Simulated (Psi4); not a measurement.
# InHCl (SMILES [Cl][InH]) at 3 levels

We compute a comparison of 3 runs (UHF-D3M(BJ)/3-21G, UBHLYP/3-21G, EOM-CCSD/LANL2DZ) of InHCl. 

The results are computed with Psi4 1.11.

7 further runs of the same task are left out: 2 that didn't finish, 5 set aside as unsound or not needed.

### 1 The system as given

The species is InHCl (3 atoms), meant as a doublet with charge 0. As SMILES, `[Cl][InH]`. The shape is that of a PBE0-D4/def2-TZVP (4 decimals) optimisation.

Bond lengths: Cl1–In2 2.365 Å, In2–H3 1.773 Å. Angles: Cl1–In2–H3 115.3°.

### 2 A single-point energy at UHF-D3M(BJ)/3-21G (ZORA, Cholesky decomposition) (run 1)

Input file clhin.sdf:

```

     RDKit          3D

  3  2  0  0  0  0  0  0  0  0999 V2000
   -1.6498    0.3968   -0.8674 Cl  0  0  0  0  0  0  0  0  0  0  0  0
    0.4095    0.5424    0.2861 In  0  0  0  0  0  2  0  0  0  0  0  0
    1.2294   -1.0039    0.5681 H   0  0  0  0  0  0  0  0  0  0  0  0
  2  1  1  0
  3  2  1  0
M  RAD  1   2   2
M  END
$$$$
```

Input file clhin.py:

```python
import psi4
from rdkit import Chem

psi4.set_memory(1600000000)
psi4.set_num_threads(1)
psi4.set_output_file('output.dat', False)

rd = Chem.SDMolSupplier('clhin.sdf', removeHs=False, sanitize=False)[0]
xyz = rd.GetConformer().GetPositions()
atoms = '\n'.join(f'{a.GetSymbol()} {x:.4f} {y:.4f} {z:.4f}' for a, (x, y, z) in zip(rd.GetAtoms(), xyz))
geom = psi4.geometry('0 2\n' + atoms + '')

psi4.set_options({
    'basis': '3-21G',
    'reference': 'uhf',
    'scf_type': 'cd',
    'relativistic': 'zora',
})

result, w = psi4.energy('hf-d3mbj2b', return_wfn=True)
print(f'hf-d3mbj2b energy: {result:.10f} Eh')
for k, v in sorted(psi4.core.scalar_variables().items()):
    print(f'{k:45s} {v:18.10f}')
```

Run with:

```sh
python clhin.py
```

output.dat:

```text
[...]
  Running in cs symmetry.
[...]
  Nuclear repulsion =  203.589380782615621
[...]
  Multiplicity = 2
[...]
  Nalpha       = 34
  Nbeta        = 33
[...]
    Number of basis functions: 48
[...]
   @UHF iter   1: -6351.12950582143276   -5.32479e+00   1.90101e-02 ADIIS/DIIS
[...]
   @UHF iter  10: -6351.44622445684672   -1.69230e-08   7.07022e-07 DIIS
[...]
   @S^2 Observed:                7.667504046E-01
[...]
    Orbital Energies [Eh]
    ---------------------
    Alpha Occupied:
       1Ap  -1049.546031     2Ap  -157.555606     1App -142.156238
       3Ap  -142.156087     4Ap  -142.155498     5Ap  -104.825030
       6Ap   -31.259953     2App  -25.839068     7Ap   -25.837473
       8Ap   -25.835432     9Ap   -17.616592     3App  -17.614720
       4App  -17.613369    10Ap   -17.612850    11Ap   -17.611861
      12Ap   -10.533456    13Ap    -7.937011    14Ap    -7.932837
       5App   -7.932759    15Ap    -5.319343     6App   -3.590657
      16Ap    -3.588719    17Ap    -3.586008    18Ap    -1.128264
      19Ap    -1.113601     7App   -1.111338     8App   -1.108559
      20Ap    -1.107641    21Ap    -1.031845    22Ap    -0.565608
      23Ap    -0.467033     9App   -0.433419    24Ap    -0.432327
      25Ap    -0.319047
[...]
  @UHF Final Energy: -6351.44622445684672
   => Energetics <=
    Nuclear Repulsion Energy =            203.5893807826156205
    One-Electron Energy =               -9121.4838210130183143
    Two-Electron Energy =                2566.5149077605833554
    Total Energy =                      -6351.4462244568467213
  UHF NO Occupations:
  HONO-2 :   23 Ap 1.9995442
  HONO-1 :   24 Ap 1.9923467
[...]
 Multipole Moments:
 ------------------------------------------------------------------------------------
     Multipole            Electronic (a.u.)      Nuclear  (a.u.)        Total (a.u.)
 ------------------------------------------------------------------------------------
 L = 1.  Multiply by 2.5417464519 to convert [e a0] to [Debye]
 Dipole X            :          7.3116079           -5.6728222            1.6387857
 Dipole Y            :          2.3618875           -2.0287124            0.3331751
 Dipole Z            :          0.0000000            0.0000000            0.0000000
 Magnitude           :                                                    1.6723110
[...]
```

On the terminal:

```text
hf-d3mbj2b energy: -6351.4462244568 Eh
CURRENT ENERGY                                  -6351.4462244568
CURRENT REFERENCE ENERGY                        -6351.4462244568
DD SOLVATION ENERGY                                 0.0000000000
DISPERSION CORRECTION ENERGY                       -0.0666919870
HF KINETIC ENERGY                                6133.7965397850
HF POTENTIAL ENERGY                            -12485.2427642419
HF TOTAL ENERGY                                 -6351.3795324698
HF VIRIAL RATIO                                     2.0354836818
HF-D3M(BJ) DISPERSION CORRECTION ENERGY            -0.0666919870
NUCLEAR REPULSION ENERGY                          203.5893807826
ONE-ELECTRON ENERGY                             -9121.4838210130
PCM POLARIZATION ENERGY                             0.0000000000
PE ENERGY                                           0.0000000000
SCF ITERATION ENERGY                            -6351.4462244568
SCF ITERATIONS                                     10.0000000000
SCF TOTAL ENERGY                                -6351.4462244568
TWO-ELECTRON ENERGY                              2566.5149077606
```

It took 4.5 s on 1 thread of Intel Xeon 6975P-C (Granite Rapids), shared host; peak memory 0.33 GiB.

### 3 The charge distribution at UBHLYP/3-21G (Cholesky decomposition) (run 2)

Input file clhin.inp:

```
memory 1.6 GB

molecule geom {
  0 2
  Cl
  In 1 2.364842
  H 2 1.772795 1 115.25343
  units angstrom
  symmetry c1
}

set globals {
  basis 3-21G
  reference uks
  scf_type cd
}

E, wfn = energy("bhhlyp", return_wfn=True)
oeprop(wfn, "MULLIKEN_CHARGES", "MBIS_CHARGES")
```

Run with:

```sh
psi4 -i clhin.inp -o clhin.out -n 1
```

clhin.out:

```text
[...]
  Running in c1 symmetry.
[...]
  Nuclear repulsion =  203.589391709506515
[...]
  Multiplicity = 2
[...]
  Nalpha       = 34
  Nbeta        = 33
[...]
    Number of basis functions: 48
[...]
   @UKS iter   1: -6175.85861644317993   -3.95278e+00   1.53208e-02 ADIIS/DIIS
[...]
   @UKS iter   8: -6176.17964080102593   -9.49967e-08   9.65434e-07 DIIS
[...]
   @S^2 Observed:                7.574805124E-01
[...]
    Orbital Energies [Eh]
    ---------------------
    Alpha Occupied:
       1A   -985.649030     2A   -146.183571     3A   -135.929735
       4A   -135.929507     5A   -135.929094     6A   -102.042676
       7A    -28.425223     8A    -24.127085     9A    -24.125206
      10A    -24.123348    11A    -16.807227    12A    -16.805789
      13A    -16.804433    14A    -16.803722    15A    -16.803596
      16A     -9.776528    17A     -7.431023    18A     -7.425599
      19A     -7.425396    20A     -4.587115    21A     -3.152963
      22A     -3.150204    23A     -3.147315    24A     -0.974692
      25A     -0.962289    26A     -0.960862    27A     -0.958005
      28A     -0.957124    29A     -0.878012    30A     -0.478071
      31A     -0.393874    32A     -0.362565    33A     -0.360742
      34A     -0.256877
[...]
  @UKS Final Energy: -6176.17964080102593
   => Energetics <=
    Nuclear Repulsion Energy =            203.5893917095065149
    One-Electron Energy =               -8933.6163921052757360
    Two-Electron Energy =                2647.7725217843185419
    DFT Exchange-Correlation Energy =     -93.9251621895766817
    Empirical Dispersion Energy =           0.0000000000000000
    VV10 Nonlocal Energy =                  0.0000000000000000
    Total Energy =                      -6176.1796408010268351
[...]
 Multipole Moments:
 ------------------------------------------------------------------------------------
     Multipole            Electronic (a.u.)      Nuclear  (a.u.)        Total (a.u.)
 ------------------------------------------------------------------------------------
 L = 1.  Multiply by 2.5417464519 to convert [e a0] to [Debye]
 Dipole X            :         -1.8332445            1.6739296           -0.1593149
 Dipole Y            :         -7.2324416            5.7874470           -1.4449945
 Dipole Z            :         -0.0000000            0.0000000           -0.0000000
 Magnitude           :                                                    1.4537505
[...]
  Mulliken Charges: (a.u.)
   Center  Symbol    Alpha    Beta     Spin     Total
       1    CL     8.78972  8.71783  0.07189 -0.50755
       2    IN    24.51015 23.84013  0.67002  0.64971
       3     H     0.70013  0.44203  0.25809 -0.14216
   Total alpha = 34.00000, Total beta = 33.00000, Total charge = -0.00000
[...]
```

Run time: 7.2 s. Hardware: 1 thread of Intel Xeon 6975P-C (Granite Rapids), shared host; peak memory 0.26 GiB.

Atomic charges (e):

| atom | MBIS | Mulliken |
| --- | --- | --- |
| Cl1 | -0.520 | -0.508 |
| In2 | +0.768 | +0.650 |
| H3 | -0.248 | -0.142 |

### 4 The vertical excitations at EOM-CCSD/LANL2DZ (core potential, Cartesian functions) (run 3)

Input file clhin.inp:

```
memory 1.6 GB

molecule mol {
  0 2
  Cl
  In 1 2.364842
  H 2 1.772795 1 115.25343
  symmetry c1
  no_reorient
  no_com
}

set {
  basis LANL2DZ
  reference uhf
  num_frozen_docc 0
  scf_type pk
  roots_per_irrep [4]
}

properties("eom-ccsd", properties=['oscillator_strength'])
```

Run with:

```sh
psi4 -i clhin.inp -o clhin.out -n 1
```

clhin.out:

```text
[...]
    !!!  WARNING: ECP capability is in beta. Please check occupations closely.  !!!
[...]
  Running in c1 symmetry.
[...]
  Nuclear repulsion =    6.650304184557328
[...]
  Multiplicity = 2
[...]
  Nalpha       = 6
  Nbeta        = 5
[...]
    Number of basis functions: 18
[...]
   @UHF iter   1:   -17.04888636356434   -1.80888e+00   1.38251e-02 ADIIS/DIIS
[...]
   @UHF iter  17:   -17.10428967690637    3.55271e-15   2.65406e-11 DIIS
[...]
   @S^2 Observed:                7.661732469E-01
[...]
    Orbital Energies [Eh]
    ---------------------
    Alpha Occupied:
       1A     -1.027580     2A     -0.565385     3A     -0.469970
       4A     -0.432726     5A     -0.432527     6A     -0.326785
    Alpha Virtual:
       7A      0.000643     8A      0.078415     9A      0.138148
      10A      0.248865    11A      0.264333    12A      0.305730
      13A      0.949487    14A      0.959818    15A      1.008488
      16A      1.222390    17A      6.206102    18A     11.567813
    Beta Occupied:
[...]
  @UHF Final Energy:   -17.10428967690637
   => Energetics <=
    Nuclear Repulsion Energy =              6.6503041845573279
    One-Electron Energy =                 -41.4415083281831471
    Two-Electron Energy =                  17.6869144667194469
    Total Energy =                        -17.1042896769063724
  UHF NO Occupations:
  HONO-2 :    4  A 1.9996096
  HONO-1 :    5  A 1.9923916
[...]
 Multipole Moments:
 ------------------------------------------------------------------------------------
     Multipole            Electronic (a.u.)      Nuclear  (a.u.)        Total (a.u.)
 ------------------------------------------------------------------------------------
 L = 1.  Multiply by 2.5417464519 to convert [e a0] to [Debye]
 Dipole X            :         -3.1118842            2.8073005           -0.3045836
 Dipole Y            :        -20.2384016           18.5650148           -1.6733868
 Dipole Z            :          0.0000000            0.0000000            0.0000000
 Magnitude           :                                                    1.7008805
[...]
      * MP2 total energy                      =  -17.157219518166098
[...]
      * CCSD total energy                     =  -17.171507285659413
[...]
                     Excitation Energy              Total Energy
[...]
	                   Ground State -> Excited State Transitions
[...]
	                   Ground State -> Excited State Transitions
	                   Excitation Energy          OS       RS        RS     Einstein A
[...]
	                   Excited State -> Excited State Transitions
	                        Excitation Energy          OS       RS        RS     Einstein A
[...]
```

Run time: 3.6 s. Hardware: 1 thread of Intel Xeon 6975P-C (Granite Rapids), shared host; peak memory 0.18 GiB.

The roots found:

```
excited state  energy (eV)  strength
            1        2.512    0.0255
            2        4.057    0.0262
            3        4.593    0.0178
```

### 5 All runs side by side

```
run                                                   level        task  symmetry   energy (Eh)  dipole moment (D)  HOMO energy (eV)  LUMO energy (eV)  wall time
  1        UHF-D3M(BJ)/3-21G (ZORA, Cholesky decomposition)      energy      auto  -6351.446224               4.25             -8.68             -0.21      4.5 s
  2                   UBHLYP/3-21G (Cholesky decomposition)  properties        c1  -6176.179641               3.70             -6.99             -2.68      7.2 s
  3  EOM-CCSD/LANL2DZ (core potential, Cartesian functions)     excited        c1    -17.171507                  –             -8.89             -0.25      3.6 s
```

### 6 Results

| quantity | value |
| --- | --- |
| run 3: ground-state or mean-field energy | -17.17151 Eh |
| run 3: HOMO energy (Hartree–Fock orbitals) (highest over α and β) | -8.89 eV |
| run 3: LUMO energy (Hartree–Fock orbitals) (lowest over α and β) | -0.25 eV |
| run 3: ⟨S²⟩ of the reference determinant | 0.766 |
| run 3: T1 diagnostic | 0.024 |
| run 3: lowest excitation energy | 2.51 eV |

**Reading.** Some runs of one species differ in core potentials or relativity; totals across that change don't compare. In run 2 relativity is left out where basis or elements ask for it. All runs together took 15 s, the longest 7.2 s.
